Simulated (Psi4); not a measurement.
# CHClFNSi (SMILES FC1=N[SiH]1Cl): a chain of runs

Aim: a geometry optimisation (PBE0-D4/def2-TZVP), then the harmonic vibrations of CHClFNSi. 

Program for the calculation: Psi4 1.11.

## 1. Starting point

CHClFNSi: 6 atoms, total charge 0, spin state singlet. SMILES: `FC1=N[SiH]1Cl`. The coordinates come from a PBE0-D4/def2-TZVP relaxation. The run starts from this shape.

Bond lengths: F1–C2 1.310 Å, C2–N3 1.270 Å, C2–Si4 1.756 Å, N3–Si4 1.774 Å, Si4–Cl5 2.023 Å, Si4–H6 1.469 Å. Angles: F1–C2–N3 128.1°, F1–C2–Si4 162.2°, N3–C2–Si4 69.7°, C2–N3–Si4 68.1°, C2–Si4–N3 42.2°, C2–Si4–Cl5 123.2°, N3–Si4–Cl5 119.8°, C2–Si4–H6 125.2°, N3–Si4–H6 120.9°, Cl5–Si4–H6 109.4°.

## 2. A structure relaxation at PBE0-D4/def2-TZVP (density fitting) (run 1)

Contents of input.in:

```
memory 1600 mb

molecule molecule1 {
  0 1
  F
  C 1 r2
  N 2 r3 1 a3
  Si 2 r4 3 a4 1 d4
  Cl 4 r5 2 a5 3 d5
  H 4 r6 2 a6 3 d6

  r2 = 1.310359
  r3 = 1.269752
  a3 = 128.06143
  r4 = 1.755594
  a4 = 69.71529
  d4 = -178.74288
  r5 = 2.023039
  a5 = 123.20994
  d5 = 99.35372
  r6 = 1.469243
  a6 = 125.1896
  d6 = -99.10552
}

set {
  basis def2-TZVP
  geom_maxiter 60
}

result, w = optimize("pbe0-d4", return_wfn=True)
print_variables()
```

On the command line:

```bash
$ psi4 input.in input.out -n 1
```

input.out, shortened:

```text
[...]
  Running in c1 symmetry.
[...]
  Nuclear repulsion =  257.916157043417343
[...]
  Multiplicity = 1
[...]
  Nalpha       = 27
  Nbeta        = 27
[...]
    Number of basis functions: 173
[...]
   @DF-RKS iter   1:  -942.37819868946747    8.38947e-02   4.51641e-03 ADIIS/DIIS
[...]
   @DF-RKS iter  13:  -942.62835306401064   -3.86535e-12   5.56620e-09 DIIS
[...]
    Orbital Energies [Eh]
    ---------------------
    Doubly Occupied:
       1A   -101.730820     2A    -66.322437     3A    -24.820872
       4A    -14.404978     5A    -10.359454     6A     -9.558237
       7A     -7.289887     8A     -7.285305     9A     -7.284787
      10A     -5.399241    11A     -3.734046    12A     -3.733905
      13A     -3.731392    14A     -1.303427    15A     -0.989934
      16A     -0.881583    17A     -0.651011    18A     -0.586365
      19A     -0.528492    20A     -0.512579    21A     -0.478841
      22A     -0.442985    23A     -0.411270    24A     -0.385562
      25A     -0.363814    26A     -0.362332    27A     -0.283126
[...]
  @DF-RKS Final Energy:  -942.62835306401064
   => Energetics <=
    Nuclear Repulsion Energy =            257.9161570434173427
    One-Electron Energy =               -1814.8299633083465778
    Two-Electron Energy =                 668.6799472977517098
    DFT Exchange-Correlation Energy =     -54.3897130714689325
    Empirical Dispersion Energy =          -0.0047810253641715
    VV10 Nonlocal Energy =                  0.0000000000000000
    Total Energy =                       -942.6283530640106392
[...]
 Multipole Moments:
 ------------------------------------------------------------------------------------
     Multipole            Electronic (a.u.)      Nuclear  (a.u.)        Total (a.u.)
 ------------------------------------------------------------------------------------
 L = 1.  Multiply by 2.5417464519 to convert [e a0] to [Debye]
 Dipole X            :          1.9012633           -2.1430174           -0.2417541
 Dipole Y            :          0.4602604            0.2635136            0.7237740
 Dipole Z            :         -1.7138133            2.2144746            0.5006613
 Magnitude           :                                                    0.9126640
[...]
  -Total Gradient:
     Atom            X                  Y                   Z
    ------   -----------------  -----------------  -----------------
       1       -0.000005597759     0.000073280962     0.000132608813
       2       -0.000002405471    -0.000096807493     0.000016869100
       3       -0.000014368727     0.000078300945    -0.000129122986
       4       -0.000014415056    -0.000033846616    -0.000036382315
       5        0.000034919642     0.000045042090     0.000116342160
       6       -0.000006327528    -0.000004136455     0.000001009867
[...]
    Final optimized geometry and variables:
    Molecular point group: c1
    Full point group: C1
    Geometry (in Angstrom), charge = 0, multiplicity = 1:
    F
    C             1          r2
    N             2          r3      1          a3
    SI            2          r4      3          a4      1          d4
    CL            4          r5      2          a5      3          d5
    H             4          r6      2          a6      3          d6
    a3        =  128.0614300000
    a4        =   69.7152900000
    a5        =  123.2099400000
    a6        =  125.1896000000
[...]
```

On the terminal:

```text
Optimizer: Optimization complete!
```

It took 11 s on 1 thread of Intel Xeon 6975P-C (Granite Rapids), shared host; peak memory 0.81 GiB.

## 3. The harmonic vibrations at PBE0-D4/def2-TZVP (density fitting) (run 2)

Contents of calc.inp:

```
memory 1.6 GB

molecule mol {
  0 1
  F      0.29914365    -4.31103221    -1.20696808
  C      0.40931468    -1.97230716    -0.40081091
  N      2.34382731    -0.74020572     0.30424591
  Si    -0.44200694     1.12098554     0.44370769
  Cl    -0.99342902     3.91211102    -2.10987922
  H     -1.53748117     1.86969503     2.88258823
  units bohr
}

set {
  basis                      def2-TZVP
  t                          298.15
  rotational_symmetry_number 1
}

E = frequencies('pbe0-d4')
```

On the command line:

```bash
$ psi4 -n 1 calc.inp calc.out
```

calc.out, shortened:

```text
[...]
  Running in c1 symmetry.
[...]
  Nuclear repulsion =  257.916144839213473
[...]
  Multiplicity = 1
[...]
  Nalpha       = 27
  Nbeta        = 27
[...]
    Number of basis functions: 173
[...]
   @DF-RKS iter   1:  -942.37819855795408    8.38950e-02   4.51642e-03 ADIIS/DIIS
[...]
   @DF-RKS iter  13:  -942.62835123970740   -3.52429e-12   5.55703e-09 DIIS
[...]
  @DF-RKS Final Energy:  -942.62835123970740
   => Energetics <=
    Nuclear Repulsion Energy =            257.9301193361897049
    One-Electron Energy =               -1814.8588625481040708
    Two-Electron Energy =                 668.6953434633535380
    DFT Exchange-Correlation Energy =     -54.3901704903311014
    Empirical Dispersion Energy =          -0.0047810008153436
    VV10 Nonlocal Energy =                  0.0000000000000000
    Total Energy =                       -942.6283512397073991
[...]
  -Total Gradient:
     Atom            X                  Y                   Z
    ------   -----------------  -----------------  -----------------
       1       -0.000074116131     0.000134455113     0.000044168983
       2        0.000108430319     0.000004163314     0.000013079470
       3       -0.000088492449    -0.000123141261    -0.000056230268
       4       -0.000271101702     0.000169638206     0.000750946875
       5       -0.000041171744     0.000104712712     0.000045429697
       6        0.000309175703    -0.000191727698    -0.000763125264
[...]
  ==> Harmonic Vibrational Analysis <==
[...]
  Freq [cm^-1]                 139.9716            230.0143            375.4764
[...]
  IR activ [km/mol]             2.2974             12.4749             15.1110
[...]
  Freq [cm^-1]                 446.8664            551.4732            597.7870
[...]
  IR activ [km/mol]            10.5201             53.9410             14.2245
[...]
  Freq [cm^-1]                 732.7040            786.3768            832.5119
[...]
  IR activ [km/mol]            51.4473             90.3949             166.2784
[...]
  Freq [cm^-1]                1320.9581           1678.8887           2305.1000
[...]
  IR activ [km/mol]            124.6479            238.1725            41.1824
[...]
  Total E_0, Enthalpy at 0 [K]                                                         -942.60557565 [Eh]
[...]
  Total H, Enthalpy at  298.15 [K]                                                     -942.59940752 [Eh]
[...]
  Total G, Gibbs energy at  298.15 [K]                                                 -942.63513415 [Eh]
[...]
```

The script printed:

```text
Warning: used thermodynamics relations inappropriate for low-frequency modes: ['139.9716' '230.0143' '375.4764' '446.8664' '551.4732' '597.7870']
```

Wall time 4.3 min (1 thread of Intel Xeon 6975P-C (Granite Rapids), shared host); peak memory 0.95 GiB.

## 4. What came out

| quantity | value |
| --- | --- |
| run 1, PBE0-D4/def2-TZVP: total energy at the end | -942.62835 Eh |
| run 1, PBE0-D4/def2-TZVP: dipole moment | 2.32 D |
| run 1, PBE0-D4/def2-TZVP: HOMO energy | -7.70 eV |
| run 1, PBE0-D4/def2-TZVP: LUMO energy | -0.94 eV |
| run 1, PBE0-D4/def2-TZVP: HOMO–LUMO gap | 6.76 eV |
| run 1, PBE0-D4/def2-TZVP: dispersion energy | -12.55 kJ/mol |
| run 2, PBE0-D4/def2-TZVP: lowest harmonic wavenumber | 140 cm⁻¹ |
| run 2, PBE0-D4/def2-TZVP: highest harmonic wavenumber | 2305 cm⁻¹ |
| run 2, PBE0-D4/def2-TZVP: zero-point energy | 59.8 kJ/mol |
| run 2, PBE0-D4/def2-TZVP: ideal-gas entropy at 298.15 K (symmetry number 1 as used) | 75.2 cal/(mol K) |

All 12 modes (run 2, PBE0-D4/def2-TZVP) are real, so the shape is a minimum at this level.
